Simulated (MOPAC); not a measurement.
# Si3F8: a chain of runs, part 2 of 2

MOPAC 23.2.5. Earlier steps stand in the parts before.

## Step 5: The vertical excitations at INDO/S(20 orbitals) (COSMO methanol, active occupied 0, ci CIS, max configurations 100) (run 4)

input.mop reads:

```
1SCF N**2=1.766 MAXCI=100 CIS C.I.=20 EPS=32.6 WRTCI=12 INDO THREADS=1 AUX(PRECISION=6)
job F8Si3

Si 1.500080 1 0.204245 1 -0.967409 1
F 1.936331 1 1.559141 1 -0.284156 1
F 0.735828 1 0.464010 1 -2.321627 1
F 2.691932 1 -0.818418 1 -1.122753 1
Si 0.129251 1 -0.654306 1 0.305223 1
F 0.877320 1 -0.888487 1 1.690146 1
F -0.283187 1 -2.063220 1 -0.313669 1
Si -1.611664 1 0.367413 1 0.705668 1
F -1.177159 1 1.750348 1 1.329377 1
F -2.320680 1 0.577062 1 -0.685223 1
F -2.468659 1 -0.526907 1 1.684155 1
```

On the command line:

```console
mopac input.mop
```

input.out:

```text
MOPAC v23.2.5
INDO CALCULATION RESULTS
[...]
 *  WARNING: Specified print options may not behave as expected with INDO
1SCF N**2=1.766 MAXCI=100 CIS C.I.=20 EPS=32.6 WRTCI=12 INDO THREADS=1 AUX(PRECISION=6)
[...]
           Empirical Formula: Si3 F8  =    11 atoms
      MOLECULAR POINT GROUP   :   C2v
[...]
 CI WARNING: MO  25 EVAL DIFF < 0.1000
[...]
     SCF FIELD WAS ACHIEVED
[...]
          NO. OF FILLED LEVELS    =         34
[...]
                             CARTESIAN COORDINATES
   1   Si        1.500080000     0.204245000    -0.967409000
   2    F        1.936331000     1.559141000    -0.284156000
   3    F        0.735828000     0.464010000    -2.321627000
   4    F        2.691932000    -0.818418000    -1.122753000
   5   Si        0.129251000    -0.654306000     0.305223000
   6    F        0.877320000    -0.888487000     1.690146000
   7    F       -0.283187000    -2.063220000    -0.313669000
   8   Si       -1.611664000     0.367413000     0.705668000
   9    F       -1.177159000     1.750348000     1.329377000
  10    F       -2.320680000     0.577062000    -0.685223000
  11    F       -2.468659000    -0.526907000     1.684155000
           Empirical Formula: Si3 F8  =    11 atoms
[...]
              NET ATOMIC CHARGES AND DIPOLE CONTRIBUTIONS
  ATOM NO.   TYPE          CHARGE      No. of ELECS.   s-Pop       p-Pop
    1         Si           1.147383        2.8526     0.89212     1.96050
    2          F          -0.385281        7.3853     1.86033     5.52495
    3          F          -0.384878        7.3849     1.85969     5.52519
    4          F          -0.382554        7.3826     1.86006     5.52250
    5         Si           0.821722        3.1783     1.00876     2.16952
    6          F          -0.406167        7.4062     1.86464     5.54153
    7          F          -0.405254        7.4053     1.86502     5.54023
    8         Si           1.148318        2.8517     0.89245     1.95924
    9          F          -0.384631        7.3846     1.86010     5.52453
   10          F          -0.386447        7.3864     1.85929     5.52716
   11          F          -0.382211        7.3822     1.86017     5.52204
 DIPOLE           X         Y         Z       TOTAL
 POINT-CHG.    -0.148     0.742    -0.317     0.820
 HYBRID        -0.008     0.110    -0.044     0.118
 SUM           -0.156     0.852    -0.360     0.938
[...]
 * JOB ENDED NORMALLY *
[...]
```

It took 0.1 s on 1 thread of Arm Neoverse N1, shared host.

The roots found:

| excited state | energy (eV) | strength |
| --- | --- | --- |
| 1 | 5.674 | 0.0709 |
| 2 | 6.819 | 0.0152 |
| 3 | 7.692 | 0.0034 |
| 4 | 7.801 | 0.0012 |
| 5 | 9.009 | 0.0020 |
| 6 | 9.632 | 0.0007 |
| 7 | 9.832 | 0.0000 |
| 8 | 9.847 | 0.0000 |
| 9 | 9.894 | 0.0002 |
| 10 | 9.995 | 0.0004 |
| 11 | 10.004 | 0.0036 |

## Step 6: The triplet: the energy at PM6 (COSMO methanol) (run 5)

calc.mop reads:

```
PM6 EPS=32.6 DISP 1SCF TRIPLET UHF AUX(PRECISION=9) THREADS=1


Si     1.500080 +1     0.204245 +1    -0.967409 +1
F      1.936331 +1     1.559141 +1    -0.284156 +1
F      0.735828 +1     0.464010 +1    -2.321627 +1
F      2.691932 +1    -0.818418 +1    -1.122753 +1
Si     0.129251 +1    -0.654306 +1     0.305223 +1
F      0.877320 +1    -0.888487 +1     1.690146 +1
F     -0.283187 +1    -2.063220 +1    -0.313669 +1
Si    -1.611664 +1     0.367413 +1     0.705668 +1
F     -1.177159 +1     1.750348 +1     1.329377 +1
F     -2.320680 +1     0.577062 +1    -0.685223 +1
F     -2.468659 +1    -0.526907 +1     1.684155 +1
```

On the command line:

```console
mopac calc.mop
```

calc.out:

```text
MOPAC v23.2.5
PM6 CALCULATION RESULTS
[...]
           Empirical Formula: Si3 F8  =    11 atoms
      MOLECULAR POINT GROUP   :   C2v
[...]
     SCF FIELD WAS ACHIEVED
[...]
                              SUM =       -719.67140 KCAL/MOL = FINAL HEAT OF FORMATION
          VAN DER WAALS AREA      =        173.87 SQUARE ANGSTROMS
          TOTAL ENERGY            =      -4002.40727 EV
          ELECTRONIC ENERGY       =      -3505.83123 EV
          CORE-CORE REPULSION     =       -496.57604 EV
          DIELECTRIC ENERGY       =         -0.17608 EV
          COSMO AREA              =        173.87 SQUARE ANGSTROMS
          COSMO VOLUME            =        184.97 CUBIC ANGSTROMS
          IONIZATION POTENTIAL    =          6.496883 EV
          ALPHA SOMO LUMO (EV)    =         -6.497 -0.881
          BETA  SOMO LUMO (EV)    =        -11.558 -4.111
[...]
              NET ATOMIC CHARGES AND DIPOLE CONTRIBUTIONS
  ATOM NO.   TYPE          CHARGE      No. of ELECS.   s-Pop       p-Pop       d-Pop
    1         Si           0.867212        3.1328     0.90319     0.82276     1.40685
    2          F          -0.269904        7.2699     1.93152     5.33839
    3          F          -0.264470        7.2645     1.93120     5.33327
    4          F          -0.284567        7.2846     1.93117     5.35339
    5         Si           0.563044        3.4370     1.06237     0.91286     1.46173
    6          F          -0.327209        7.3272     1.93224     5.39497
    7          F          -0.331476        7.3315     1.93253     5.39895
    8         Si           0.866032        3.1340     0.90281     0.82309     1.40807
    9          F          -0.268845        7.2688     1.93139     5.33746
   10          F          -0.265167        7.2652     1.93098     5.33419
   11          F          -0.284652        7.2847     1.93122     5.35343
 DIPOLE           X         Y         Z       TOTAL
 POINT-CHG.    -0.307     1.524    -0.720     1.713
 HYBRID         0.127    -0.561     0.276     0.638
 SUM           -0.180     0.963    -0.444     1.076
[...]
                    (S**2)  =    2.001951
[...]
 * JOB ENDED NORMALLY *
[...]
```

It took 0.1 s on 1 thread of Arm Neoverse N1, shared host.

## Step 7: The triplet: a structure relaxation at PM6 (COSMO methanol) (run 6)

run.mop reads:

```
PM6 TRIPLET GNORM=0.1 UHF EPS=32.6 CYCLES=200 AUX(PRECISION=6) T=10M THREADS=1
Si3F8

Si     1.500080 +1     0.204245 +1    -0.967409 +1
F      1.936331 +1     1.559141 +1    -0.284156 +1
F      0.735828 +1     0.464010 +1    -2.321627 +1
F      2.691932 +1    -0.818418 +1    -1.122753 +1
Si     0.129251 +1    -0.654306 +1     0.305223 +1
F      0.877320 +1    -0.888487 +1     1.690146 +1
F     -0.283187 +1    -2.063220 +1    -0.313669 +1
Si    -1.611664 +1     0.367413 +1     0.705668 +1
F     -1.177159 +1     1.750348 +1     1.329377 +1
F     -2.320680 +1     0.577062 +1    -0.685223 +1
F     -2.468659 +1    -0.526907 +1     1.684155 +1
```

On the command line:

```console
mopac run.mop
```

run.out:

```text
MOPAC v23.2.5
PM6 CALCULATION RESULTS
[...]
 *  GNORM      - EXIT WHEN GRADIENT NORM DROPS BELOW 0.100
[...]
           Empirical Formula: Si3 F8  =    11 atoms
      MOLECULAR POINT GROUP   :   C2v
[...]
 CYCLE:     1 TIME:   0.066 TIME LEFT: 10.00M  GRAD.:    77.890 HEAT: -719.6714
[...]
 CYCLE:    31 TIME:   0.027 TIME LEFT:  9.99M  GRAD.:     1.003 HEAT: -735.1663
[...]
     SCF FIELD WAS ACHIEVED
[...]
          FINAL HEAT OF FORMATION =       -735.16627 KCAL/MOL =   -3075.93568 KJ/MOL
          VAN DER WAALS AREA      =        166.00 SQUARE ANGSTROMS
          DIELECTRIC ENERGY       =         -0.16611 EV
          COSMO AREA              =        166.00 SQUARE ANGSTROMS
          COSMO VOLUME            =        175.67 CUBIC ANGSTROMS
          GRADIENT NORM           =          1.00284          =       0.30237 PER ATOM
          IONIZATION POTENTIAL    =          7.660555 EV
          ALPHA SOMO LUMO (EV)    =         -7.661 -1.675
          BETA  SOMO LUMO (EV)    =        -12.234 -3.337
          NO. OF ALPHA ELECTRONS  =         35
          NO. OF BETA  ELECTRONS  =         33
          MOLECULAR WEIGHT        =        236.2437         POINT GROUP:  C2
[...]
              NET ATOMIC CHARGES AND DIPOLE CONTRIBUTIONS
  ATOM NO.   TYPE          CHARGE      No. of ELECS.   s-Pop       p-Pop       d-Pop
    1         Si           0.825190        3.1748     0.90619     0.86004     1.40858
    2          F          -0.288667        7.2887     1.93159     5.35707
    3          F          -0.287209        7.2872     1.93180     5.35541
    4          F          -0.300201        7.3002     1.93514     5.36506
    5         Si           0.711658        3.2883     1.02922     0.82577     1.43335
    6          F          -0.300832        7.3008     1.92916     5.37167
    7          F          -0.305718        7.3057     1.92951     5.37620
    8         Si           0.823004        3.1770     0.90674     0.86069     1.40957
    9          F          -0.290688        7.2907     1.93192     5.35877
   10          F          -0.285814        7.2858     1.93136     5.35446
   11          F          -0.300724        7.3007     1.93514     5.36558
 DIPOLE           X         Y         Z       TOTAL
 POINT-CHG.     0.137    -0.642     0.288     0.716
 HYBRID        -0.020     0.148    -0.044     0.156
 SUM            0.117    -0.494     0.244     0.563
[...]
                    (S**2)  =    2.001763
[...]
 * JOB ENDED NORMALLY *
[...]
```

Wall time 1.4 s (1 thread of Arm Neoverse N1, shared host).

Step by step:

| step | energy from the first frame kept (eV) | largest force (eV/Å) |
| --- | --- | --- |
| 0 | 0.0000 | 2.3150 |
| 2 | -0.2568 | 1.4677 |
| 4 | -0.3929 | 0.9944 |
| 6 | -0.4410 | 0.4031 |
| 8 | -0.4676 | 0.3174 |
| 10 | -0.5100 | 0.2794 |
| 12 | -0.5708 | 0.3417 |
| 14 | -0.6076 | 0.2757 |
| 16 | -0.6306 | 0.2568 |
| 18 | -0.6568 | 0.1148 |
| 20 | -0.6644 | 0.0985 |
| 22 | -0.6692 | 0.0560 |
| 24 | -0.6703 | 0.0329 |
| 26 | -0.6717 | 0.0190 |
| 28 | -0.6716 | 0.0173 |
| 30 | -0.6719 | 0.0216 |

After the run. Bond lengths: Si1–F2 1.580 Å, Si1–F3 1.581 Å, Si1–F4 1.602 Å, Si1–Si5 1.982 Å, Si5–F6 1.572 Å, Si5–F7 1.575 Å, Si5–Si8 1.982 Å, Si8–F9 1.582 Å, Si8–F10 1.578 Å, Si8–F11 1.602 Å. Some angles: F2–Si1–F3 111.9°, F2–Si1–F4 104.2°, F2–Si1–Si5 115.5°, F3–Si1–F4 102.7°, F3–Si1–Si5 120.4°, F4–Si1–Si5 98.6°, Si1–Si5–F6 112.1°, Si1–Si5–F7 114.3°, Si1–Si5–Si8 82.4°, F6–Si5–F7 116.6°.

## Step 8: Results

This closing draws on all 2 parts.

| quantity | value |
| --- | --- |
| run 1, PM6: dipole moment | 0.10 D |
| run 1, PM6: HOMO energy | -9.03 eV |
| run 1, PM6: LUMO energy | -1.43 eV |
| run 1, PM6: HOMO–LUMO gap | 7.60 eV |
| run 1, PM6: heat of formation | -779.8 kcal/mol |
| run 2, PM6: heat of formation | -780.1 kcal/mol |
| run 2, PM6: lowest harmonic wavenumber | 22i cm⁻¹ (imaginary) |
| run 2, PM6: highest harmonic wavenumber | 767 cm⁻¹ |
| run 4, INDO/S(20 orbitals): dipole moment | 0.94 D |
| run 4, INDO/S(20 orbitals): HOMO energy | -10.32 eV |
| run 4, INDO/S(20 orbitals): LUMO energy | -1.10 eV |
| run 4, INDO/S(20 orbitals): HOMO–LUMO gap | 9.22 eV |
| run 4, INDO/S(20 orbitals): lowest excitation energy within this active space | 5.67 eV |
| triplet, run 5: total energy | -147.08575 Eh |
| triplet, run 5: dipole moment | 1.08 D |
| triplet, run 5: HOMO energy (over α and β) | -6.50 eV |
| triplet, run 5: LUMO energy (over α and β) | -4.11 eV |
| triplet, run 5: heat of formation | -719.7 kcal/mol |
| triplet, run 5: ⟨S²⟩ | 2.002 |
| triplet, run 6: dipole moment | 0.56 D |
| triplet, run 6: HOMO energy (over α and β) | -7.66 eV |
| triplet, run 6: LUMO energy (over α and β) | -3.34 eV |
| triplet, run 6: heat of formation | -735.2 kcal/mol |
| triplet, run 6: ⟨S²⟩ | 2.002 |
| vertical energy of the triplet above the singlet | 2.619 eV |

**Reading.** At this shape the triplet lies 2.62 eV (60 kcal/mol) above the singlet. The optimisation (run 1, PM6) stopped short of its gradient threshold. The optimisation (run 1, PM6) took 102 steps and changed the energy by -0.796 eV. 2 modes are imaginary (lowest 22i cm⁻¹); so small a value may be numerical noise or a very soft motion. The vibrations (run 2, PM6) are taken at a shape not relaxed at this level, so they aren't the harmonic values of a minimum. The brightest of the 11 transitions from the ground state lies at 5.67 eV (219 nm, f = 0.071).
